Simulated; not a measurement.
# TeSe4: one candidate of a structure search

The task: take a trial cell of TeSe4 to zero force and stress.

Method: DFT PBE, scalar-relativistic, plane waves, PAW.

### Step 1. Starting point

It takes space group P-43m (No. 215, cubic). Conventional cell: a = 5.441 Å, b = 5.441 Å, c = 5.441 Å, α = 90.00°, β = 90.00°, γ = 90.00°. Te (site symmetry -43m) has 4 Se at 2.36 Å as nearest neighbours. Around Se (site symmetry 3m) lie 1 Te at 2.36 Å.

Structure file:

```
CELL_PARAMETERS angstrom
5.44133 0.00000 0.00000
0.00000 5.44133 0.00000
0.00000 0.00000 5.44133
ATOMIC_POSITIONS crystal
Te 0.00000 0.00000 0.00000
Se 0.25000 0.25000 0.25000
Se 0.75000 0.75000 0.25000
Se 0.25000 0.75000 0.75000
Se 0.75000 0.25000 0.75000
```

A structure generator made this guess: species swapped into a database cell of SnI4 (P-43m, No. 215), with Te on the Sn sites and Se on the I sites. Lengths come from tabulated atomic sizes and are only a guess.

### Step 2. The guess as it stands, on a coarse mesh

The input, input.yaml:

```yaml
crystal:
  lattice:
    - [5.44132856, 0.0, 0.0]
    - [0.0, 5.44132856, 0.0]
    - [0.0, 0.0, 5.44132856]
  atoms:
    - { symbol: Te, position: [0.0, 0.0, 0.0] }
    - { symbol: Se, position: [0.25, 0.25, 0.25] }
    - { symbol: Se, position: [0.75, 0.75, 0.25] }
    - { symbol: Se, position: [0.25, 0.75, 0.75] }
    - { symbol: Se, position: [0.75, 0.25, 0.75] }
basis:
  ecutwfc: 420
kpoints:
  mp_grid: { grid: [4, 4, 4] }
hamiltonian:
  xc: pbe
scf:
  occupations: { method: gaussian, width: 0.1 }
  lower_state_search: "off"
output:
  forces: true
  stress: true
  eigenvalues: true
```

Launch:

```bash
$ dft run input.yaml --threads 1 --pin off --max-ram 2048MiB --backend cpu --events-out ev --progress --plain --runs-dir out
```

The log of the run, shortened:

```text
[...]
SCF converged after 6 iterations
Free energy (F): -28852.352068 eV
[...]
E sigma→0 (E₀):  -28852.325129 eV
Entropy (-TS):   -0.053879 eV (-10.776 meV/atom)
Fermi energy:    5.179579 eV
[...]
--- Forces (eV/Å), atoms counted from 1 ---
  atom   1  Te    -0.00000000     0.00000000     0.00000000
  atom   2  Se     1.14507888     1.14507888     1.14507888
  atom   3  Se    -1.14507888    -1.14507888     1.14507888
  atom   4  Se     1.14507888    -1.14507888    -1.14507888
  atom   5  Se    -1.14507888     1.14507888    -1.14507888
[...]
--- Stress (GPa, compression-positive) ---
        5.299443       0.000000      -0.000000
        0.000000       5.299443       0.000000
       -0.000000       0.000000       5.299443
  P = ⅓ Tr σ = 5.2994 GPa (52.994 kbar)
--- Band table (eV; the first three rows and the last of 10) ---
[...]
```

It took 6.3 s on 1 thread of Arm Neoverse V1, shared host; peak memory 0.36 GiB.

From the probe: pressure 5.3 GPa, largest force 1.98 eV/Å, gap on this mesh none (metal). A guess like this is first relaxed loosely on the coarse mesh.

### Step 3. Rough relaxation on the coarse mesh

input.yaml, as its differences from that of step 2:

```diff
@@ -24 +24,6 @@
   eigenvalues: true
+relax:
+  adjacent_minimum: "off"
+  f_tol: 0.04
+  max_steps: 70
+  cell: { stress_tol: 0.4 }
```

Launch:

```bash
$ dft run input.yaml --threads 1 --pin off --max-ram 2048MiB --backend cpu --events-out ev --progress --plain --runs-dir out
```

The log of the run:

```text
Warning: RAYON_NUM_THREADS=1 ignored (pool sized by the plan → 1); use --threads N
Engine: dft, aarch64-unknown-linux-gnu
Pseudopotentials: kind: paw
Pseudopotential: Te, paw, valence charge 16, recommended cutoff 420 eV (normal), Te.paw
Pseudopotential: Se, paw, valence charge 16, recommended cutoff 420 eV (normal), Se.paw
Functional definition: PBE
  parameter kappa = 0.804
  parameter beta = 0.06672455060314922
  exchange = pbe_x(kappa = kappa, mu = beta*pi^2/3)
  correlation = pbe_c(beta = beta)
Crystal: 5 atoms, lattice volume = 161.107 Å³
Basis set: ecut = 420 eV, 3119 PW (Γ), exchange–correlation on 80×80×80 points (8 copies of the dense FFT grid, shifted against one another)
Bands: 48, of which v1, the nominal top of the filled ones, is band 40 counted from 1 (39 counted from 0)
Symmetry: 24 space group operations
Space group: P-43m (ITA 215), of the structure as read, at distance tolerance 5.4e-5 Å
k-points: 10 of 64 (time reversal used)
Non-local potential: Te, projectors of the file, l = 0: 2, l = 1: 2, l = 2: 2, l = 3: 2
Non-local potential: Se, projectors of the file, l = 0: 2, l = 1: 2, l = 2: 3, l = 3: 1
PAW form: soft (Blöchl's): semilocal exchange-correlation on the pseudo side does not see the compensation charge
PAW one-centre angular grid: Te, 590 points (default); XC on 64 Gauss nodes
PAW one-centre angular grid: Se, 590 points (default); XC on 64 Gauss nodes
Initial density: superposition of atomic densities (neutral atoms: chi_scale 0, normalization atom), corrected by the library's trained network
Initial wavefunctions: pseudopotential atomic-orbital guess
Functional: x = pbe(κ = 0.804, μ = 0.2195149727645171), c = pbe(β = 0.06672455060314922)
SCF iter   1: F=—  HF=-28852.356194 eV  |F-HF|=—  |Δ(HF+E_count)|=         —  Δρ=3.10e-3  dr2=1.98e-2  ethr=1.77e-3  ⟨swp⟩=7.9  Hψ=2026  notcnv=0  defer=8
preconditioner: auto → LDOS  [metal: Δε(μ)=0.013 eV  Ē_g=9.790 eV  σ=0.100 eV  W_gap=0.08  n_scr=32 (ndim 8)  ℏωp=16.0 eV  f_vac=0.083  D(μ)=10.69/eV (n_scr^D=122)  β→1.0]
SCF iter   2: F=—  HF=-28852.352816 eV  |F-HF|=—  |Δ(HF+E_count)|=   3.38e-3  Δρ=1.31e-3  dr2=3.43e-3  ethr=2.48e-5  ⟨swp⟩=2.0  Hψ=989  notcnv=0  defer=19
SCF iter   3: F=—  HF=-28852.352096 eV  |F-HF|=—  |Δ(HF+E_count)|=   7.20e-4  Δρ=3.55e-4  dr2=3.32e-4  ethr=4.29e-6  ⟨swp⟩=2.0  Hψ=853  notcnv=0  defer=19
SCF iter   4: F=—  HF=-28852.352033 eV  |F-HF|=—  |Δ(HF+E_count)|=   6.29e-5  Δρ=1.02e-4  dr2=1.46e-5  ethr=4.15e-7  ⟨swp⟩=2.1  Hψ=592  notcnv=0  defer=19
SCF iter   5: F=—  HF=-28852.352068 eV  |F-HF|=—  |Δ(HF+E_count)|=   3.49e-5  Δρ=2.61e-5  dr2=2.13e-6  ethr=1.83e-8  ⟨swp⟩=2.0  Hψ=600  notcnv=0  defer=19
SCF iter   6: F=-28852.352068 eV  HF=-28852.352068 eV  |F-HF|=4.29e-8  |Δ(HF+E_count)|=   4.08e-8  Δρ=7.66e-6  dr2=8.57e-8  ethr=1.25e-10  ⟨swp⟩=9.8  Hψ=2551  notcnv=0
SCF 1 converged in 6 iterations: F = -28852.352068 eV  dr2 = 8.57e-8
relax step   1: F+E_penalty+E_count = -28852.35206799 eV  Δ(F+E_penalty+E_count) = +0.000e0 eV  max|allowed force component| = 1.145e0 eV/Å  Δτ_max = 0.0000 Å  P = +5.299 GPa  Ω = 161.107 Å³  (6 SCF iters, dr2 threshold 1.00e-7 eV, accepted)
Crystal: 5 atoms, lattice volume = 156.267 Å³
Basis set: ecut = 420 eV, 3071 PW (Γ), exchange–correlation on 80×80×80 points (8 copies of the dense FFT grid, shifted against one another)
Initial density: handed on by an earlier stage of this run
Initial wavefunctions: those handed on with the density
iter 1 solved again at ethr=1.17e-4 eV; its pass at ethr=3.10e-3 eV (dr2=9.38e-2 eV) is discarded
SCF iter   1: F=—  HF=-28853.101033 eV  |F-HF|=—  |Δ(HF+E_count)|=         —  Δρ=7.96e-3  dr2=9.30e-2  ethr=1.17e-4  ⟨swp⟩=1.4  Hψ=2483  notcnv=0
preconditioner: auto → LDOS  [metal: Δε(μ)=0.038 eV  Ē_g=9.318 eV  σ=0.100 eV  W_gap=0.21  n_scr=32 (ndim 8)  ℏωp=16.3 eV  f_vac=0.038  D(μ)=10.33/eV (n_scr^D=92)  β→1.0]
SCF iter   2: F=—  HF=-28853.089309 eV  |F-HF|=—  |Δ(HF+E_count)|=   1.17e-2  Δρ=3.22e-3  dr2=1.86e-2  ethr=1.16e-4  ⟨swp⟩=3.0  Hψ=960  notcnv=0
SCF iter   3: F=—  HF=-28853.086947 eV  |F-HF|=—  |Δ(HF+E_count)|=   2.36e-3  Δρ=9.35e-4  dr2=2.65e-3  ethr=2.32e-5  ⟨swp⟩=2.0  Hψ=938  notcnv=0
SCF iter   4: F=—  HF=-28853.086474 eV  |F-HF|=—  |Δ(HF+E_count)|=   4.73e-4  Δρ=3.06e-4  dr2=2.35e-4  ethr=3.31e-6  ⟨swp⟩=2.5  Hψ=743  notcnv=0
SCF iter   5: F=—  HF=-28853.086510 eV  |F-HF|=—  |Δ(HF+E_count)|=   3.53e-5  Δρ=7.19e-5  dr2=1.25e-5  ethr=2.94e-7  ⟨swp⟩=2.0  Hψ=627  notcnv=0
SCF iter   6: F=—  HF=-28853.086510 eV  |F-HF|=—  |Δ(HF+E_count)|=   3.64e-7  Δρ=2.01e-5  dr2=6.75e-7  ethr=1.57e-8  ⟨swp⟩=2.0  Hψ=883  notcnv=0
SCF iter   7: F=-28853.086510 eV  HF=-28853.086510 eV  |F-HF|=3.18e-8  |Δ(HF+E_count)|=   6.80e-9  Δρ=6.57e-6  dr2=1.05e-7  ethr=6.25e-10  ⟨swp⟩=6.2  Hψ=2054  notcnv=0
SCF 2 converged in 7 iterations: F = -28853.086510 eV  dr2 = 1.05e-7
relax step   2: F+E_penalty+E_count = -28853.08650985 eV  Δ(F+E_penalty+E_count) = -7.344e-1 eV  max|allowed force component| = 1.785e-1 eV/Å  Δτ_max = 0.1947 Å  P = -1.613 GPa  Ω = 156.267 Å³  energy of the carried Pulay correction = +4.047e-4 eV  (7 SCF iters, dr2 threshold 5.00e-7 eV, accepted)
Crystal: 5 atoms, lattice volume = 134.294 Å³
Basis set: ecut = 420 eV, 2601 PW (Γ), exchange–correlation on 80×80×80 points (8 copies of the dense FFT grid, shifted against one another)
iter 1 solved again at ethr=2.62e-4 eV; its pass at ethr=3.10e-3 eV (dr2=2.09e-1 eV) is discarded
SCF iter   1: F=—  HF=-28853.659329 eV  |F-HF|=—  |Δ(HF+E_count)|=         —  Δρ=1.00e-2  dr2=2.10e-1  ethr=2.62e-4  ⟨swp⟩=1.9  Hψ=2306  notcnv=0
preconditioner: auto → Kerker (q_TF=auto, 2.503 Å⁻¹)  [metal: Δε(μ)=0.031 eV  Ē_g=9.594 eV  σ=0.100 eV  W_gap=0.17  n_scr=32 (ndim 8)  ℏωp=17.6 eV  f_vac=0.003  D(μ)=8.38/eV (n_scr^D=80)]
SCF iter   2: F=—  HF=-28853.624621 eV  |F-HF|=—  |Δ(HF+E_count)|=   3.47e-2  Δρ=6.02e-3  dr2=8.15e-2  ethr=2.62e-4  ⟨swp⟩=1.9  Hψ=509  notcnv=0
SCF iter   3: F=—  HF=-28853.603873 eV  |F-HF|=—  |Δ(HF+E_count)|=   2.07e-2  Δρ=9.90e-4  dr2=2.86e-3  ethr=1.02e-4  ⟨swp⟩=2.0  Hψ=660  notcnv=0
SCF iter   4: F=—  HF=-28853.603378 eV  |F-HF|=—  |Δ(HF+E_count)|=   4.95e-4  Δρ=4.28e-4  dr2=2.70e-4  ethr=3.57e-6  ⟨swp⟩=2.2  Hψ=691  notcnv=0
SCF iter   5: F=—  HF=-28853.603380 eV  |F-HF|=—  |Δ(HF+E_count)|=   2.03e-6  Δρ=1.22e-4  dr2=2.82e-5  ethr=3.38e-7  ⟨swp⟩=2.0  Hψ=884  notcnv=0
SCF iter   6: F=—  HF=-28853.603379 eV  |F-HF|=—  |Δ(HF+E_count)|=   1.05e-6  Δρ=6.31e-5  dr2=9.29e-6  ethr=3.53e-8  ⟨swp⟩=2.0  Hψ=881  notcnv=0
SCF iter   7: F=—  HF=-28853.603382 eV  |F-HF|=—  |Δ(HF+E_count)|=   3.26e-6  Δρ=1.69e-5  dr2=7.23e-7  ethr=1.16e-8  ⟨swp⟩=2.0  Hψ=634  notcnv=0
SCF iter   8: F=-28853.603383 eV  HF=-28853.603383 eV  |F-HF|=8.00e-11  |Δ(HF+E_count)|=   3.16e-7  Δρ=3.51e-6  dr2=4.18e-8  ethr=6.25e-10  ⟨swp⟩=6.1  Hψ=1738  notcnv=0
SCF 3 converged in 8 iterations: F = -28853.603383 eV  dr2 = 4.18e-8
relax step   3: F+E_penalty+E_count = -28853.60338279 eV  Δ(F+E_penalty+E_count) = -5.169e-1 eV  max|allowed force component| = 5.179e-1 eV/Å  Δτ_max = 0.1748 Å  P = +1.296 GPa  Ω = 134.294 Å³  energy of the carried Pulay correction = +2.410e-3 eV  (8 SCF iters, dr2 threshold 5.00e-7 eV, accepted)
[... 14 lines left out ...]
relax step   4: F+E_penalty+E_count = -28853.65448507 eV  Δ(F+E_penalty+E_count) = -5.110e-2 eV  max|allowed force component| = 3.128e-1 eV/Å  Δτ_max = 0.1942 Å  P = +8.031 GPa  Ω = 121.479 Å³  energy of the carried Pulay correction = +3.724e-3 eV  (8 SCF iters, dr2 threshold 5.00e-7 eV, accepted)
[... 11 lines left out ...]
relax step   5: F+E_penalty+E_count = -28853.98692153 eV  Δ(F+E_penalty+E_count) = -3.324e-1 eV  max|allowed force component| = 1.669e-1 eV/Å  Δτ_max = 0.0275 Å  P = -1.605 GPa  Ω = 142.232 Å³  energy of the carried Pulay correction = +1.652e-3 eV  (6 SCF iters, dr2 threshold 5.00e-7 eV, accepted)
[... 13 lines left out ...]
relax step   6: F+E_penalty+E_count = -28853.52131199 eV  Δ(F+E_penalty+E_count) = +4.656e-1 eV  max|allowed force component| = 1.052e0 eV/Å  Δτ_max = 0.1972 Å  P = +1.248 GPa  Ω = 148.824 Å³  energy of the carried Pulay correction = +1.052e-3 eV  (8 SCF iters, dr2 threshold 5.00e-7 eV, rejected (line search))
[... 15 lines left out ...]
relax step   7: F+E_penalty+E_count = -28854.02498537 eV  Δ(F+E_penalty+E_count) = -3.806e-2 eV  max|allowed force component| = 7.008e-3 eV/Å  Δτ_max = 0.0256 Å  P = +0.048 GPa  Ω = 137.891 Å³  energy of the carried Pulay correction = +2.061e-3 eV  (10 SCF iters, accepted)
Basis set: ecut = 420 eV, 2721 PW (Γ), exchange–correlation on 72×72×72 points (8 copies of the dense FFT grid, shifted against one another)
Initial wavefunctions: pseudopotential atomic-orbital guess (no wavefunctions were taken with the density)
iter 1 solved again at ethr=1.34e-7 eV; its pass at ethr=3.10e-3 eV (dr2=1.07e-4 eV) is discarded
SCF iter   1: F=—  HF=-28854.023385 eV  |F-HF|=—  |Δ(HF+E_count)|=         —  Δρ=7.84e-5  dr2=1.11e-6  ethr=1.34e-7  ⟨swp⟩=3.1  Hψ=2997  notcnv=0
preconditioner: auto → Kerker (q_TF=auto, 2.492 Å⁻¹)  [metal: Δε(μ)=0.047 eV  Ē_g=9.459 eV  σ=0.100 eV  W_gap=0.26  n_scr=32 (ndim 8)  ℏωp=17.3 eV  f_vac=0.009  D(μ)=7.78/eV (n_scr^D=80)]
SCF iter   2: F=—  HF=-28854.023274 eV  |F-HF|=—  |Δ(HF+E_count)|=   1.11e-4  Δρ=4.30e-5  dr2=5.11e-7  ethr=1.39e-9  ⟨swp⟩=2.0  Hψ=885  notcnv=0
SCF iter   3: F=—  HF=-28854.023275 eV  |F-HF|=—  |Δ(HF+E_count)|=   1.06e-6  Δρ=1.47e-5  dr2=9.36e-8  ethr=6.39e-10  ⟨swp⟩=2.0  Hψ=670  notcnv=0
SCF iter   4: F=—  HF=-28854.023275 eV  |F-HF|=—  |Δ(HF+E_count)|=   8.43e-8  Δρ=2.24e-6  dr2=5.42e-9  ethr=1.17e-10  ⟨swp⟩=2.0  Hψ=617  notcnv=0
iter 5 did not close the SCF: its close was put off for the readings that it lacked (scf_convergence_deferred on its scf_iter line)
SCF iter   5: F=-28854.023275 eV  HF=-28854.023275 eV  |F-HF|=1.02e-10  |Δ(HF+E_count)|=   2.81e-9  Δρ=6.18e-7  dr2=4.41e-10  ethr=6.78e-12  ⟨swp⟩=2.1  Hψ=668  notcnv=0
SCF iter   6: F=-28854.023275 eV  HF=-28854.023275 eV  |F-HF|=0.00e0  |Δ(HF+E_count)|=  1.02e-10  Δρ=9.48e-8  dr2=2.28e-11  ethr=1.00e-12  ⟨swp⟩=2.4  Hψ=1635  notcnv=0
SCF 8 converged in 6 iterations: F = -28854.023275 eV  dr2 = 2.28e-11
relax step   8: F+E_penalty+E_count = -28854.02327483 eV  Δ(F+E_penalty+E_count) = +1.711e-3 eV  max|allowed force component| = 6.939e-3 eV/Å  Δτ_max = 0.0000 Å  P = +0.045 GPa  Ω = 137.891 Å³  stress off target by 4.48e-2 GPa  SCF on the basis re-selected at this cell (its energy is not comparable with the rows above)  (6 SCF iters)
basis re-selected at this cell: Δ(F+E_penalty+E_count) = +1.711e-3 eV, ΔP = -0.004 GPa vs the last step (what re-selecting the basis moved, of the pressure what is left beyond the Pulay correction that the steps carried, after the strain that the cell walked since its last selection, with what the two solves' SCF thresholds leave and, on support functions, any second-order correction that the steps lacked; it is no measure of the basis error at this ecutwfc). The dense FFT grid was sized anew with the basis: this SCF ran on 36×36×36 points, the steps before it on 40×40×40, so part of this shift can come from that change (see relax.cell in the input reference). This SCF's stress stands 4.48e-2 GPa from its target on what of the cell is left free (relax.cell.stress_tol is 4.00e-1 GPa) and its largest allowed force component is 6.94e-3 eV/Å (relax.f_tol is 4.00e-2 eV/Å): within both
SCF converged after 6 iterations
Free energy (F): -28854.023275 eV
Harris-Foulkes:  -28854.023275 eV  (|F-HF|=0.00e0)
Internal energy: -28853.984366 eV  (E = F + TS)
E sigma→0 (E₀):  -28854.003820 eV
Entropy (-TS):   -0.038909 eV (-7.782 meV/atom)
Fermi energy:    7.706639 eV
--- Per-component energies (eV) ---
  E_band       = -1861.561173
  E_kinetic    = 644.892026
  E_local      = -11217.228490  (includes V_loc(G=0)·N_el)
  E_nonlocal   = -2687.462948
  E_hartree    = 5699.636270
  E_xc         = -536.230183
  E_vxc        = -490.179555  (∫ρ·V_xc dr)
  E_paw        = -12310.555371  (= ΣΔE_a)
  E_vpaw       = 489.147646  (= ΣTr[D̂ρ^β])
  E_aug_tail   = -0.002555  (compensation charges beyond the density's cutoff)
  E_ewald      = -8447.033115
  E_smearing   = -0.038909  (= −TS)
  E_closure    = -0.000000  (closes the sum)
  Σ components = -28854.023275   (vs F -28854.023275, Δ=0.00e0)
--- Forces (eV/Å), atoms counted from 1 ---
  atom   1  Te     0.00000000     0.00000000     0.00000000
  atom   2  Se     0.00693897     0.00693897     0.00693897
  atom   3  Se    -0.00693897    -0.00693897     0.00693897
  atom   4  Se     0.00693897    -0.00693897    -0.00693897
  atom   5  Se    -0.00693897     0.00693897    -0.00693897
  max |Σ_I F_I| component: 2.17e-17 eV/Å
--- Stress (GPa, compression-positive) ---
        0.044804       0.000000       0.000000
        0.000000       0.044804      -0.000000
       -0.000000      -0.000000       0.044804
  P = ⅓ Tr σ = 0.0448 GPa (0.448 kbar)
--- Band table (eV; the first three rows and the last of 10) ---
  k-point 0: bands = ["-40.5301", "-40.5171", "-40.5171", "-40.5171", "-40.4798", "-40.4798", "-40.4781", "-40.4781", "-40.4781", "-40.4656", "-40.4656", "-40.4656", "-40.3453", "-40.3453", "-40.3453", "-40.3444", "-40.3444", "-40.3411", "-40.3411", "-40.3411", "-29.5764", "-29.5764", "-29.5764", "-29.5701", "-29.5701", "-7.4121", "-4.4381", "-4.4381", "-4.4381", "-3.4768", "3.8486", "3.8486", "3.9431", "3.9552", "3.9552", "3.9552", "6.8357", "6.8357", "6.8357", "7.3165", "7.3165", "7.3165", "9.7227", "9.7227", "9.7227", "12.9084", "13.1192", "13.1192"]
  k-point 1: bands = ["-40.5301", "-40.5172", "-40.5171", "-40.5171", "-40.4798", "-40.4797", "-40.4781", "-40.4781", "-40.4781", "-40.4657", "-40.4656", "-40.4656", "-40.3454", "-40.3452", "-40.3452", "-40.3443", "-40.3442", "-40.3412", "-40.3412", "-40.3412", "-29.5764", "-29.5764", "-29.5764", "-29.5701", "-29.5701", "-7.2305", "-5.1633", "-4.4200", "-4.4200", "-2.8007", "2.3686", "3.8001", "3.8001", "4.0286", "4.1757", "5.2861", "6.4061", "6.4061", "6.7757", "7.1671", "7.7421", "7.7421", "9.1710", "10.0643", "10.0643", "13.2528", "13.7733", "14.1993"]
  k-point 2: bands = ["-40.5300", "-40.5173", "-40.5171", "-40.5171", "-40.4798", "-40.4797", "-40.4781", "-40.4781", "-40.4781", "-40.4657", "-40.4656", "-40.4656", "-40.3455", "-40.3451", "-40.3451", "-40.3442", "-40.3441", "-40.3413", "-40.3413", "-40.3413", "-29.5764", "-29.5764", "-29.5764", "-29.5701", "-29.5701", "-6.9571", "-5.7428", "-4.4016", "-4.4016", "-2.3208", "1.6323", "3.6358", "3.6358", "4.2690", "4.6762", "5.3355", "6.2398", "6.3813", "6.3813", "7.5740", "7.5740", "8.0897", "8.4470", "10.7810", "10.7810", "13.2906", "14.0678", "15.2837"]
  k-point 9: bands = ["-40.5298", "-40.5172", "-40.5172", "-40.5172", "-40.4797", "-40.4797", "-40.4781", "-40.4781", "-40.4781", "-40.4656", "-40.4656", "-40.4656", "-40.3452", "-40.3452", "-40.3452", "-40.3437", "-40.3437", "-40.3416", "-40.3416", "-40.3416", "-29.5764", "-29.5764", "-29.5764", "-29.5700", "-29.5700", "-6.7341", "-4.7486", "-4.7486", "-4.7486", "-3.6235", "2.3273", "2.3273", "2.3273", "4.3990", "6.6432", "6.6432", "6.6432", "6.6610", "6.6610", "8.3827", "8.3827", "8.3827", "9.3227", "9.3227", "9.3227", "14.4454", "14.4454", "14.4454"]
--- Relaxed structure (7 steps of the walk, 6 accepted, 1 SCFs on fresh bases) ---
  F+E_penalty+E_count = -28854.02327483 eV   max|allowed force component| = 6.939e-3 eV/Å   (the final SCF, on the basis selected at the relaxed cell)
  cell:  # Å, volume = 137.8909 Å³
    - [5.166286849993778, -1.7012381175420585e-33, 3.472189031160421e-33]
    - [3.530871564709931e-34, 5.166286849993778, 3.530853009145301e-34]
    - [3.726476132912715e-33, 3.530894646969459e-34, 5.166286849993778]
  atoms:
    - { symbol: Te, position: [-1.785308745529994e-18, -1.0201764260171385e-18, -5.100882130085694e-19] }
    - { symbol: Se, position: [0.3096236550505897, 0.30962365505058964, 0.30962365505058964] }
    - { symbol: Se, position: [0.6903763449494105, 0.6903763449494105, 0.30962365505058964] }
    - { symbol: Se, position: [0.30962365505058964, 0.6903763449494105, 0.6903763449494105] }
    - { symbol: Se, position: [0.6903763449494105, 0.30962365505058964, 0.6903763449494104] }
```

It took 65 s on 1 thread of Arm Neoverse V1, shared host; peak memory 0.39 GiB.

Step by step:

```
step  energy from step 1 (eV/cell)  largest force component (eV/Å)  pressure (GPa)  volume (Å³)
   1                        0.0000                          1.1451            5.30       161.11
   2                       -0.7344                          0.1785           -1.61       156.27
   3                       -1.2513                          0.5179            1.30       134.29
   4                       -1.3024                          0.3128            8.03       121.48
   5                       -1.6349                          0.1669           -1.60       142.23
   6                       -1.1692                          1.0518            1.25       148.82
   7                       -1.6729                          0.0070            0.05       137.89
   8                       -1.6712                          0.0069            0.04       137.89
```

Step 1 is the start. Step 8 repeats the geometry before it on a plane-wave basis chosen anew for that cell, so its energy need not be comparable with the rows above. Step 6 was tried and not accepted.

|  | before | after | change |
| --- | --- | --- | --- |
| a (Å) | 5.441 | 5.166 | -5.1 % |
| b (Å) | 5.441 | 5.166 | -5.1 % |
| c (Å) | 5.441 | 5.166 | -5.1 % |
| volume (Å³/atom) | 32.22 | 27.58 | -14.4 % |
| shortest distance (Å) | 2.356 | 2.771 | +17.6 % |
| space group (0.01 Å) | P-43m | P-43m | same |

Forces and stress were held to the start's 24 operations: a distortion of lower symmetry was not tested.

(Part 1 of 2 ends here.)
